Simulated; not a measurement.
**RuSe3: a trial structure relaxed**

Aim: relax RuSe3 from this start, Cu3Au (L1_2) type (Pm-3m, No. 221), and see where it ends.

Computed with an electronic-structure code (DFT r2SCAN, scalar-relativistic, plane waves, PAW, unless a step's input says otherwise).

1 further run of the same task is left out (it didn't finish).

### 1 The structure to begin with

The structure is cubic, space group Pm-3m (No. 221). The conventional cell has a = 4.469 Å, b = 4.469 Å, c = 4.469 Å, α = 90.00°, β = 90.00°, γ = 90.00°. Ru (site symmetry m-3m) is surrounded by 12 Se at 3.16 Å. Se (site symmetry 4/mmm) is surrounded by 4 Ru at 3.16 Å and 8 Se at 3.16 Å.

Structure file:

```xyz
4
Lattice="4.4693 0.0000 0.0000 0.0000 4.4693 0.0000 0.0000 0.0000 4.4693" Properties=species:S:1:pos:R:3 pbc="T T T"
Ru    0.0000    0.0000    0.0000
Se    0.0000    2.2347    2.2347
Se    2.2347    0.0000    2.2347
Se    2.2347    2.2347    0.0000
```

### 2 Probe: one point at the start

input.yaml reads:

```yaml
crystal:
  lattice:
    - [4.4693160104, 0.0, 0.0]
    - [0.0, 4.4693160104, 0.0]
    - [0.0, 0.0, 4.4693160104]
  atoms:
    - { symbol: Ru, position: [0.0, 0.0, 0.0], spin: 1.0 }
    - { symbol: Se, position: [0.0, 0.5, 0.5] }
    - { symbol: Se, position: [0.5, 0.0, 0.5] }
    - { symbol: Se, position: [0.5, 0.5, 0.0] }
basis:
  ecutwfc: 500
kpoints:
  mp_grid: { grid: [4, 4, 4] }
hamiltonian:
  xc: r2scan
scf:
  occupations: { method: gaussian, width: 0.1 }
  lower_state_search: "off"
output:
  forces: true
  stress: true
  eigenvalues: true
  populations: true
magnetization:
  spin_polarized: true
```

Command:

```console
$ dft run input.yaml --threads 1 --pin off --max-ram 2560MiB --backend cpu --events-out ev --progress --plain --runs-dir out
```

Output (excerpt; [...] marks lines left out):

```text
Warning: RAYON_NUM_THREADS=1 ignored (pool sized by the plan → 1); use --threads N
[...]
Pseudopotentials: kind: paw
Pseudopotential: Ru, paw, valence charge 16, recommended cutoff 500 eV (meta_gga), Ru.paw
Pseudopotential: Se, paw, valence charge 16, recommended cutoff 500 eV (meta_gga), Se.paw
Functional definition: r2SCAN
[...]
Crystal: 4 atoms, lattice volume = 89.274 Å³
Basis set: ecut = 500 eV, 2301 PW (Γ), exchange–correlation on 144×144×144 points (64 copies of the dense FFT grid, shifted against one another)
Bands: 39, of which v1, the nominal top of the filled ones, is band 32 counted from 1 (31 counted from 0)
Symmetry: 48 space group operations
Space group: Pm-3m (ITA 221), of the structure as read, at distance tolerance 4.5e-5 Å
Magnetic group: BNS 221.92 (UNI 1594), of the structure as read, at distance tolerance 4.5e-5 Å
k-points: 10 of 64
[...]
Starting moments: Σ|m| = 1 μB on 1 of 4 sites
[...]
SCF iter   1: F=-22317.020065 eV  HF=-22320.425104 eV  |F-HF|=3.41e0  |Δ(HF+E_count)|=         —  Δρ=2.86e-2 (↑1.81e-2 ↓2.86e-2)  dr2=3.92e0  dr2_τ=5.78e-2  dr2_m=5.84e-2  M=1.367 μB ∫|m|=1.525 μB  β_m=1.00  ethr=3.10e-3  ⟨swp⟩=5.0  Hψ=2623  notcnv=0
[...]
spin=Collinear: Kerker preconditioning applied to the charge; magnetization (m = ρ↑ − ρ↓) channel mixes plain (no charge-response kernel on spin).
[...]
this state was not tested for a lower state beside it, because the mixer in use, unlike msr1, does not test its closes by its own steps (another_mixer; see scf.mixing.algorithm and scf.lower_state_search)
SCF converged after 24 iterations
Magnetization: 2.6093 μB (33.3047 up, 30.6953 down)
Absolute magnetization: 2.8954 μB (∫|ρ↑−ρ↓|, with the PAW one-centre terms)
Spin contamination: 0.2721 ħ² per cell (⟨S²⟩ above its minimum at these occupations)
Per-site moments (μB) at R_I (Å): [(2.511575628253438, 1.3036170090155217), (-0.0013251673576598932, 1.3036170090155217), (-0.001325167357660296, 1.3036170090155217), (-0.0013251673576598713, 1.3036170090155217)]
Free energy (F): -22320.641271 eV
[...]
E sigma→0 (E₀):  -22320.638513 eV
Entropy (-TS):   -0.005516 eV (-1.379 meV/atom)
Fermi energy:    10.441098 eV
[...]
--- Forces (eV/Å), atoms counted from 1 ---
  atom   1  Ru    -0.00000000     0.00000000    -0.00000000
  atom   2  Se     0.00000000     0.00000000    -0.00000000
  atom   3  Se    -0.00000000     0.00000000    -0.00000000
  atom   4  Se     0.00000000    -0.00000000     0.00000000
[...]
--- Stress (GPa, compression-positive) ---
       -7.837270       0.000000       0.000000
       -0.000000      -7.837270      -0.000000
        0.000000       0.000000      -7.837270
  P = ⅓ Tr σ = -7.8373 GPa (-78.373 kbar)
--- Band table (eV; the first three rows and the last of 20) ---
[...]
--- Löwdin populations: 4 sites ---
  site symbol       q [e]    m [muB]
     0     Ru     15.4510     2.5757
     1     Se     16.1307     0.0062
     2     Se     16.1307     0.0062
     3     Se     16.1307     0.0062
  spilling = 0.002454 (of n_electrons = 64.000000)
```

It took 35 s on 1 thread of Arm Neoverse V1, shared host; peak memory 0.58 GiB.

Per atom:

| atom | moment in the atom's sphere (μB) | Löwdin electrons |
| --- | --- | --- |
| Ru1 | 2.51 | 15.45 |
| Se2 | 0.00 | 16.13 |
| Se3 | 0.00 | 16.13 |
| Se4 | 0.00 | 16.13 |

The Löwdin counts miss 0.16 of the 64 electrons, which the atomic orbitals do not span, so they are no charges.

From the probe: pressure -7.8 GPa, largest force 0.00 eV/Å, gap on this mesh none (metal). With stress or forces this large, a rough relaxation on a coarse mesh goes ahead of the careful one.

### 3 Rough relaxation on the coarse mesh

Changes to input.yaml since step 2:

```diff
@@ -6,3 +6,3 @@
   atoms:
-    - { symbol: Ru, position: [0.0, 0.0, 0.0], spin: 1.0 }
+    - { symbol: Ru, position: [0.0, 0.0, 0.0], spin: 2.76 }
     - { symbol: Se, position: [0.0, 0.5, 0.5] }
@@ -26 +26,6 @@
   spin_polarized: true
+relax:
+  adjacent_minimum: "off"
+  f_tol: 0.04
+  max_steps: 70
+  cell: { stress_tol: 0.4 }
```

Command:

```console
$ dft run input.yaml --threads 1 --pin off --max-ram 2560MiB --backend cpu --events-out ev --progress --plain --runs-dir out
```

Output:

```text
Warning: RAYON_NUM_THREADS=1 ignored (pool sized by the plan → 1); use --threads N
Engine: dft, aarch64-unknown-linux-gnu
Pseudopotentials: kind: paw
Pseudopotential: Ru, paw, valence charge 16, recommended cutoff 500 eV (meta_gga), Ru.paw
Pseudopotential: Se, paw, valence charge 16, recommended cutoff 500 eV (meta_gga), Se.paw
Functional definition: r2SCAN
  parameter k0 = 0.174
  parameter k1 = 0.065
  parameter a1 = 4.9479
  exchange = r2scan_x(k0 = k0, k1 = k1, a1 = a1)
  correlation = r2scan_c
Crystal: 4 atoms, lattice volume = 89.274 Å³
Basis set: ecut = 500 eV, 2301 PW (Γ), exchange–correlation on 144×144×144 points (64 copies of the dense FFT grid, shifted against one another)
Bands: 41, of which v1, the nominal top of the filled ones, is band 32 counted from 1 (31 counted from 0)
Symmetry: 48 space group operations
Space group: Pm-3m (ITA 221), of the structure as read, at distance tolerance 4.5e-5 Å
Magnetic group: BNS 221.92 (UNI 1594), of the structure as read, at distance tolerance 4.5e-5 Å
k-points: 10 of 64
Non-local potential: Ru, projectors of the file, l = 0: 3, l = 1: 2, l = 2: 2, l = 3: 1
Non-local potential: Se, projectors of the file, l = 0: 2, l = 1: 2, l = 2: 3, l = 3: 1
PAW form: soft (Blöchl's): semilocal exchange-correlation on the pseudo side does not see the compensation charge
PAW frozen core: Ru, regenerated for the run's functional (the file was generated under x = pbe(κ = 0.804, μ = 0.2195149727645171), c = pbe(β = 0.06672455060314922))
PAW frozen core: Se, regenerated for the run's functional (the file was generated under x = pbe(κ = 0.804, μ = 0.2195149727645171), c = pbe(β = 0.06672455060314922))
PAW one-centre angular grid: Ru, 590 points (default); XC on 160 Gauss nodes
PAW one-centre angular grid: Se, 590 points (default); XC on 160 Gauss nodes
Initial density: superposition of atomic densities (chi_scale 0.1, normalization cell)
Starting moments: Σ|m| = 2.76 μB on 1 of 4 sites
Initial wavefunctions: pseudopotential atomic-orbital guess
Functional: x = r2scan, c = r2scan; τ floored in thin density (d = 2e-4 eV/Å³)
SCF iter   1: F=-22309.786677 eV  HF=-22320.898734 eV  |F-HF|=1.11e1  |Δ(HF+E_count)|=         —  Δρ=4.82e-2 (↑3.28e-2 ↓4.82e-2)  dr2=1.28e1  dr2_τ=1.85e-1  dr2_m=2.61e-1  M=3.237 μB ∫|m|=3.850 μB  β_m=1.00  ethr=3.10e-3  ⟨swp⟩=5.8  Hψ=2906  notcnv=0
preconditioner: auto → Kerker (q_TF=auto, 2.581 Å⁻¹)  [metal: Δε(μ)=0.025 eV  Ē_g=9.546 eV  σ=0.100 eV  W_gap=0.14  n_scr=26 (ndim 8)  ℏωp=20.0 eV  f_vac=0.000  D(μ)=5.61/eV (n_scr^D=56)]
spin=Collinear: Kerker preconditioning applied to the charge; magnetization (m = ρ↑ − ρ↓) channel mixes plain (no charge-response kernel on spin).
SCF iter   2: F=-22320.438008 eV  HF=-22320.275782 eV  |F-HF|=1.62e-1  |Δ(HF+E_count)|=   6.23e-1  Δρ=1.47e-2 (↑1.05e-2 ↓1.47e-2)  dr2=1.20e-1  dr2_τ=1.07e-1  dr2_m=9.28e-2  M=2.921 μB ∫|m|=3.216 μB  β_m=0.30  ethr=3.10e-3  ⟨swp⟩=2.4  Hψ=1577  notcnv=0  defer=56  κ⁻¹=1.0e0(r=1)
SCF iter   3: F=-22320.465911 eV  HF=-22320.408412 eV  |F-HF|=5.75e-2  |Δ(HF+E_count)|=   1.33e-1  Δρ=1.55e-2 (↑8.16e-3 ↓1.55e-2)  dr2=1.11e-1  dr2_τ=3.64e-3  dr2_m=8.64e-2  M=2.861 μB ∫|m|=3.120 μB  β_m=0.30  ethr=1.88e-4  ⟨swp⟩=2.4  Hψ=1618  notcnv=0  defer=59  κ⁻¹=5.9e-4(r=2)
SCF iter   4: F=-22320.344085 eV  HF=-22320.473699 eV  |F-HF|=1.30e-1  |Δ(HF+E_count)|=   6.53e-2  Δρ=8.73e-3 (↑8.73e-3 ↓4.52e-3)  dr2=1.82e-1  dr2_τ=2.89e-3  dr2_m=2.20e-2  M=2.967 μB ∫|m|=3.259 μB  β_m=1.00  ethr=1.73e-4  ⟨swp⟩=2.0  Hψ=1432  notcnv=0  defer=59  κ⁻¹=2.4e-4(r=3)
SCF iter   5: F=-22320.543769 eV  HF=-22320.528944 eV  |F-HF|=1.48e-2  |Δ(HF+E_count)|=   5.52e-2  Δρ=8.42e-3 (↑4.45e-3 ↓8.42e-3)  dr2=2.11e-2  dr2_τ=4.62e-3  dr2_m=3.02e-2  M=2.793 μB ∫|m|=3.045 μB  β_m=0.30  ethr=1.73e-4  ⟨swp⟩=1.6  Hψ=1217  notcnv=0  defer=60  κ⁻¹=3.8e-5(r=4)
SCF iter   6: F=-22320.502853 eV  HF=-22320.550124 eV  |F-HF|=4.73e-2  |Δ(HF+E_count)|=   2.12e-2  Δρ=1.06e-2 (↑2.84e-3 ↓1.06e-2)  dr2=9.60e-2  dr2_τ=1.05e-3  dr2_m=3.41e-2  M=2.704 μB ∫|m|=2.962 μB  β_m=0.30  ethr=3.29e-5  ⟨swp⟩=1.9  Hψ=1442  notcnv=0  defer=60  κ⁻¹=1.5e-5(r=5)
SCF iter   7: F=-22320.573732 eV  HF=-22320.559834 eV  |F-HF|=1.39e-2  |Δ(HF+E_count)|=   9.71e-3  Δρ=6.83e-3 (↑3.14e-3 ↓6.83e-3)  dr2=1.20e-2  dr2_τ=3.32e-4  dr2_m=1.96e-2  M=2.728 μB ∫|m|=2.982 μB  β_m=1.00  ethr=3.29e-5  ⟨swp⟩=2.0  Hψ=959  notcnv=0  defer=60  κ⁻¹=1.5e-5(r=6)
SCF iter   8: F=-22320.603713 eV  HF=-22320.591047 eV  |F-HF|=1.27e-2  |Δ(HF+E_count)|=   3.12e-2  Δρ=5.87e-3 (↑9.02e-4 ↓5.87e-3)  dr2=1.23e-2  dr2_τ=5.09e-4  dr2_m=8.34e-3  M=2.666 μB ∫|m|=2.920 μB  β_m=0.30  ethr=1.88e-5  ⟨swp⟩=2.0  Hψ=1581  notcnv=0  defer=60  κ⁻¹=1.1e-6(r=7)
SCF iter   9: F=-22320.616534 eV  HF=-22320.601490 eV  |F-HF|=1.50e-2  |Δ(HF+E_count)|=   1.04e-2  Δρ=6.44e-3 (↑1.04e-3 ↓6.44e-3)  dr2=1.10e-2  dr2_τ=1.36e-4  dr2_m=8.04e-3  M=2.660 μB ∫|m|=2.916 μB  β_m=1.20  ethr=1.88e-5  ⟨swp⟩=1.2  Hψ=960  notcnv=0  defer=63
Mixer restart at iter 9: flushing history
spin-set hold released at iteration 9 (site moments contracting): the magnetisation degrees of freedom join the quasi-Newton model from the next iteration; the mixer history was flushed
SCF iter  10: F=-22320.633694 eV  HF=-22320.618917 eV  |F-HF|=1.48e-2  |Δ(HF+E_count)|=   1.74e-2  Δρ=5.50e-3 (↑2.36e-3 ↓5.50e-3)  dr2=1.32e-2  dr2_τ=2.05e-4  dr2_m=2.11e-3  M=2.633 μB ∫|m|=2.896 μB  β_m=1.20  ethr=1.71e-5  ⟨swp⟩=2.0  Hψ=1514  notcnv=0  defer=63  κ⁻¹=1.0e0(r=1)
SCF iter  11: F=-22320.639552 eV  HF=-22320.629191 eV  |F-HF|=1.04e-2  |Δ(HF+E_count)|=   1.03e-2  Δρ=3.60e-3 (↑2.92e-3 ↓3.60e-3)  dr2=8.93e-3  dr2_τ=6.40e-5  dr2_m=1.14e-4  M=2.616 μB ∫|m|=2.889 μB  β_m=1.20  ethr=1.71e-5  ⟨swp⟩=2.0  Hψ=1512  notcnv=0  defer=64  κ⁻¹=2.4e-1(r=2)
SCF iter  12: F=-22320.640145 eV  HF=-22320.637239 eV  |F-HF|=2.91e-3  |Δ(HF+E_count)|=   8.05e-3  Δρ=2.45e-3 (↑9.02e-4 ↓2.45e-3)  dr2=2.66e-3  dr2_τ=5.09e-5  dr2_m=5.26e-4  M=2.616 μB ∫|m|=2.896 μB  β_m=1.20  ethr=1.40e-5  ⟨swp⟩=2.0  Hψ=1188  notcnv=0  defer=66  κ⁻¹=8.7e-2(r=3)
SCF iter  13: F=-22320.641189 eV  HF=-22320.640994 eV  |F-HF|=1.95e-4  |Δ(HF+E_count)|=   3.75e-3  Δρ=3.06e-4 (↑3.06e-4 ↓2.98e-4)  dr2=2.28e-4  dr2_τ=3.48e-6  dr2_m=3.96e-6  M=2.609 μB ∫|m|=2.896 μB  β_m=1.20  ethr=4.16e-6  ⟨swp⟩=2.0  Hψ=1295  notcnv=0  defer=66  κ⁻¹=1.6e-2(r=4)
SCF iter  14: F=-22320.641203 eV  HF=-22320.641107 eV  |F-HF|=9.58e-5  |Δ(HF+E_count)|=   1.13e-4  Δρ=2.29e-4 (↑2.29e-4 ↓2.22e-4)  dr2=1.16e-4  dr2_τ=3.89e-6  dr2_m=1.33e-5  M=2.610 μB ∫|m|=2.892 μB  β_m=1.20  ethr=3.56e-7  ⟨swp⟩=2.0  Hψ=1158  notcnv=0  defer=66  κ⁻¹=1.5e-3(r=5)
SCF iter  15: F=-22320.641246 eV  HF=-22320.641145 eV  |F-HF|=1.01e-4  |Δ(HF+E_count)|=   3.82e-5  Δρ=3.57e-4 (↑1.84e-4 ↓3.57e-4)  dr2=6.59e-5  dr2_τ=2.01e-6  dr2_m=1.06e-5  M=2.609 μB ∫|m|=2.893 μB  β_m=1.20  ethr=1.81e-7  ⟨swp⟩=2.0  Hψ=1460  notcnv=0  defer=66  κ⁻¹=1.4e-3(r=6)
SCF iter  16: F=-22320.641258 eV  HF=-22320.641242 eV  |F-HF|=1.55e-5  |Δ(HF+E_count)|=   9.71e-5  Δρ=1.82e-4 (↑5.57e-5 ↓1.82e-4)  dr2=1.81e-5  dr2_τ=5.44e-7  dr2_m=8.55e-6  M=2.610 μB ∫|m|=2.892 μB  β_m=1.20  ethr=1.03e-7  ⟨swp⟩=2.0  Hψ=1383  notcnv=0  defer=66  κ⁻¹=7.1e-4(r=7)
SCF iter  17: F=-22320.641266 eV  HF=-22320.641262 eV  |F-HF|=4.03e-6  |Δ(HF+E_count)|=   1.98e-5  Δρ=9.85e-5 (↑3.41e-5 ↓9.85e-5)  dr2=7.33e-6  dr2_τ=3.66e-7  dr2_m=2.14e-6  M=2.609 μB ∫|m|=2.893 μB  β_m=1.20  ethr=2.83e-8  ⟨swp⟩=2.0  Hψ=1388  notcnv=0  defer=66  κ⁻¹=1.1e-4(r=8)
SCF iter  18: F=-22320.641271 eV  HF=-22320.641269 eV  |F-HF|=2.24e-6  |Δ(HF+E_count)|=   6.92e-6  Δρ=2.37e-5 (↑2.37e-5 ↓2.34e-5)  dr2=9.65e-7  dr2_τ=4.49e-8  dr2_m=2.60e-8  M=2.609 μB ∫|m|=2.894 μB  β_m=1.20  ethr=1.14e-8  ⟨swp⟩=2.0  Hψ=1378  notcnv=0  defer=66  κ⁻¹=2.4e-5(r=8)
SCF iter  19: F=-22320.641271 eV  HF=-22320.641270 eV  |F-HF|=6.02e-7  |Δ(HF+E_count)|=   1.44e-6  Δρ=3.55e-5 (↑1.10e-5 ↓3.55e-5)  dr2=5.20e-7  dr2_τ=2.50e-8  dr2_m=3.34e-7  M=2.609 μB ∫|m|=2.894 μB  β_m=1.20  ethr=1.51e-9  ⟨swp⟩=2.0  Hψ=1384  notcnv=0  defer=66  κ⁻¹=1.2e-5(r=8)
SCF iter  20: F=-22320.641271 eV  HF=-22320.641271 eV  |F-HF|=2.66e-7  |Δ(HF+E_count)|=   8.56e-7  Δρ=4.41e-6 (↑4.28e-6 ↓4.41e-6)  dr2=2.59e-8  dr2_τ=1.54e-9  dr2_m=2.05e-10  M=2.609 μB ∫|m|=2.894 μB  ethr=1.56e-10  ⟨swp⟩=7.9  Hψ=4239  notcnv=0
SCF 1 converged in 20 iterations: F = -22320.641271 eV  dr2 = 2.59e-8
relax step   1: F+E_penalty+E_count = -22320.64127135 eV  Δ(F+E_penalty+E_count) = +0.000e0 eV  max|allowed force component| = 2.662e-30 eV/Å  Δτ_max = 0.0000 Å  P = -7.837 GPa  Ω = 89.274 Å³  (20 SCF iters, dr2 threshold 1.00e-7 eV, accepted)
[... 21 lines left out ...]
relax step   2: F+E_penalty+E_count = -22321.05568471 eV  Δ(F+E_penalty+E_count) = -4.144e-1 eV  max|allowed force component| = 6.738e-31 eV/Å  Δτ_max = 0.0000 Å  P = -2.414 GPa  Ω = 76.844 Å³  energy of the carried Pulay correction = +2.194e-3 eV  (12 SCF iters, dr2 threshold 4.00e-7 eV, accepted)
[... 16 lines left out ...]
relax step   3: F+E_penalty+E_count = -22321.06102027 eV  Δ(F+E_penalty+E_count) = -5.336e-3 eV  max|allowed force component| = 1.594e-30 eV/Å  Δτ_max = 0.0000 Å  P = +2.302 GPa  Ω = 72.369 Å³  energy of the carried Pulay correction = +3.066e-3 eV  (10 SCF iters, dr2 threshold 4.00e-7 eV, accepted)
[... 17 lines left out ...]
relax step   4: F+E_penalty+E_count = -22321.07495953 eV  Δ(F+E_penalty+E_count) = -1.394e-2 eV  max|allowed force component| = 5.617e-30 eV/Å  Δτ_max = 0.0000 Å  P = +0.127 GPa  Ω = 74.294 Å³  energy of the carried Pulay correction = +2.685e-3 eV  (10 SCF iters, dr2 threshold 4.00e-7 eV, accepted)
[... 14 lines left out ...]
relax step   5: F+E_penalty+E_count = -22321.07330583 eV  Δ(F+E_penalty+E_count) = +1.654e-3 eV  max|allowed force component| = 1.147e-29 eV/Å  Δτ_max = 0.0000 Å  P = +0.105 GPa  Ω = 74.294 Å³  stress off target by 1.05e-1 GPa  SCF on the basis re-selected at this cell (its energy is not comparable with the rows above)  (8 SCF iters)
basis re-selected at this cell: Δ(F+E_penalty+E_count) = +1.654e-3 eV, ΔP = -0.022 GPa vs the last step (what re-selecting the basis moved, of the pressure what is left beyond the Pulay correction that the steps carried, after the strain that the cell walked since its last selection, with what the two solves' SCF thresholds leave and, on support functions, any second-order correction that the steps lacked; it is no measure of the basis error at this ecutwfc). The dense FFT grid was sized anew with the basis: this SCF ran on 32×32×32 points, the steps before it on 36×36×36, so part of this shift can come from that change (see relax.cell in the input reference). This SCF's stress stands 1.05e-1 GPa from its target on what of the cell is left free (relax.cell.stress_tol is 4.00e-1 GPa) and its largest allowed force component is 1.15e-29 eV/Å (relax.f_tol is 4.00e-2 eV/Å): within both
SCF converged after 8 iterations
Stability not checked: this state was not tested for a lower state beside it, because the mixer in use, unlike msr1, does not test its closes by its own steps (another_mixer; see scf.mixing.algorithm and scf.lower_state_search)
Magnetization: 1.7708 μB (32.8854 up, 31.1146 down)
Absolute magnetization: 1.8581 μB (∫|ρ↑−ρ↓|, with the PAW one-centre terms)
Spin contamination: 0.0873 ħ² per cell (⟨S²⟩ above its minimum at these occupations)
Per-site moments (μB) at R_I (Å): [(1.4603566538197856, 1.2261989655850445), (0.06676096972221991, 1.2261989655850445), (0.06676096972221936, 1.2261989655850445), (0.06676096972221962, 1.2261989655850445)]
Free energy (F): -22321.073306 eV
Harris-Foulkes:  -22321.073306 eV  (|F-HF|=2.84e-10)
Internal energy: -22321.059080 eV  (E = F + TS)
E sigma→0 (E₀):  -22321.066193 eV
Entropy (-TS):   -0.014226 eV (-3.557 meV/atom)
Fermi energy:    13.914207 eV
--- Per-component energies (eV) ---
  E_band       = -1165.729468
  E_kinetic    = 868.178775
  E_local      = -7513.518044  (includes V_loc(G=0)·N_el)
  E_nonlocal   = -1431.062670
  E_hartree    = 3536.341062
  E_xc         = -475.089549
  E_vxc        = -578.336376  (∫ρ·V_xc dr)
  E_paw        = -9259.562386  (= ΣΔE_a)
  E_vpaw       = 382.332232  (= ΣTr[D̂ρ^β])
  E_aug_tail   = -0.000510  (compensation charges beyond the density's cutoff)
  E_vtau       = 33.995002  (kinetic-family band-sum trace: ∫τ·v_τ [+ j·A + Jᵃ·Aᵃ] dr)
  E_ewald      = -8040.740491
  E_core_change = -5.605266  (= ΣΔE_core)
  E_smearing   = -0.014226  (= −TS)
  E_closure    = 0.000000  (closes the sum)
  Σ components = -22321.073306   (vs F -22321.073306, Δ=0.00e0)
--- Forces (eV/Å), atoms counted from 1 ---
  atom   1  Ru     0.00000000    -0.00000000    -0.00000000
  atom   2  Se    -0.00000000    -0.00000000    -0.00000000
  atom   3  Se    -0.00000000    -0.00000000     0.00000000
  atom   4  Se     0.00000000     0.00000000     0.00000000
  max |Σ_I F_I| component: 6.71e-30 eV/Å
--- Stress (GPa, compression-positive) ---
        0.104871      -0.000000      -0.000000
       -0.000000       0.104871       0.000000
       -0.000000       0.000000       0.104871
  P = ⅓ Tr σ = 0.1049 GPa (1.049 kbar)
--- Band table (eV; the first three rows and the last of 20) ---
  k-point 0 ↑: bands = ["-61.2891", "-35.8574", "-35.8522", "-35.8522", "-35.8522", "-35.8452", "-35.8452", "-35.8284", "-35.8284", "-35.8284", "-35.8156", "-35.8156", "-35.8116", "-35.8116", "-35.8116", "-35.8033", "-30.6139", "-30.6139", "-30.6139", "-3.3280", "1.2972", "1.2972", "7.5550", "7.5550", "7.5550", "11.3995", "11.3995", "11.3995", "11.9140", "11.9140", "12.4327", "12.4327", "12.4327", "14.2662", "14.9721", "14.9721", "14.9721", "21.7142", "21.7142", "21.7142", "21.9608"]
[... 3 lines left out ...]
--- Relaxed structure (4 steps of the walk, 4 accepted, 1 SCFs on fresh bases) ---
  F+E_penalty+E_count = -22321.07330583 eV   max|allowed force component| = 1.147e-29 eV/Å   (the final SCF, on the basis selected at the relaxed cell)
  cell:  # Å, volume = 74.2944 Å³
    - [4.203896260116921, -1.4103424488585693e-33, 3.851859888774472e-34]
    - [-1.4103424488585693e-33, 4.203896260116921, 2.5679065925163143e-34]
    - [-6.4197664812907865e-34, 2.5679065925163143e-34, 4.203896260116921]
  atoms:
    - { symbol: Ru, position: [-4.5336664289175714e-35, 2.9625939040451904e-35, -3.591022913994428e-36] }
    - { symbol: Se, position: [3.5461351275694156e-35, 0.49999999999999994, 0.49999999999999994] }
    - { symbol: Se, position: [0.49999999999999994, 4.4887786424925674e-36, 0.49999999999999994] }
    - { symbol: Se, position: [0.49999999999999994, 0.49999999999999994, -7.18204582798749e-36] }
--- Löwdin populations: 4 sites ---
  site symbol       q [e]    m [muB]
     0     Ru     15.7182     1.4963
     1     Se     16.0200     0.0865
     2     Se     16.0200     0.0865
     3     Se     16.0200     0.0865
  spilling = 0.003465 (of n_electrons = 64.000000)
```

It took 1.7 min on 1 thread of Arm Neoverse V1, shared host; peak memory 0.6 GiB.

Relaxation path:

| step | energy from step 1 (eV/cell) | largest force component (eV/Å) | pressure (GPa) | volume (Å³) |
| --- | --- | --- | --- | --- |
| 1 | 0.0000 | 0.0000 | -7.84 | 89.27 |
| 2 | -0.4144 | 0.0000 | -2.41 | 76.84 |
| 3 | -0.4197 | 0.0000 | 2.30 | 72.37 |
| 4 | -0.4337 | 0.0000 | 0.13 | 74.29 |
| 5 | -0.4320 | 0.0000 | 0.10 | 74.29 |

Step 1 is the start. Step 5 repeats the geometry before it on a plane-wave basis chosen anew for that cell, so its energy need not be comparable with the rows above.

|  | before | after | change |
| --- | --- | --- | --- |
| a (Å) | 4.469 | 4.204 | -5.9 % |
| b (Å) | 4.469 | 4.204 | -5.9 % |
| c (Å) | 4.469 | 4.204 | -5.9 % |
| volume (Å³/atom) | 22.32 | 18.57 | -16.8 % |
| shortest distance (Å) | 3.160 | 2.973 | -5.9 % |
| space group (0.01 Å) | Pm-3m | Pm-3m | same |

Forces and stress were held to the start's 48 operations: a distortion of lower symmetry was not tested.

By site:

| atom | moment in the atom's sphere (μB) | Löwdin electrons |
| --- | --- | --- |
| Ru1 | 1.46 | 15.72 |
| Se2 | 0.07 | 16.02 |
| Se3 | 0.07 | 16.02 |
| Se4 | 0.07 | 16.02 |

The Löwdin counts miss 0.22 of the 64 electrons, which the atomic orbitals do not span, so they are no charges.

(Part 1 of 2 ends here.)
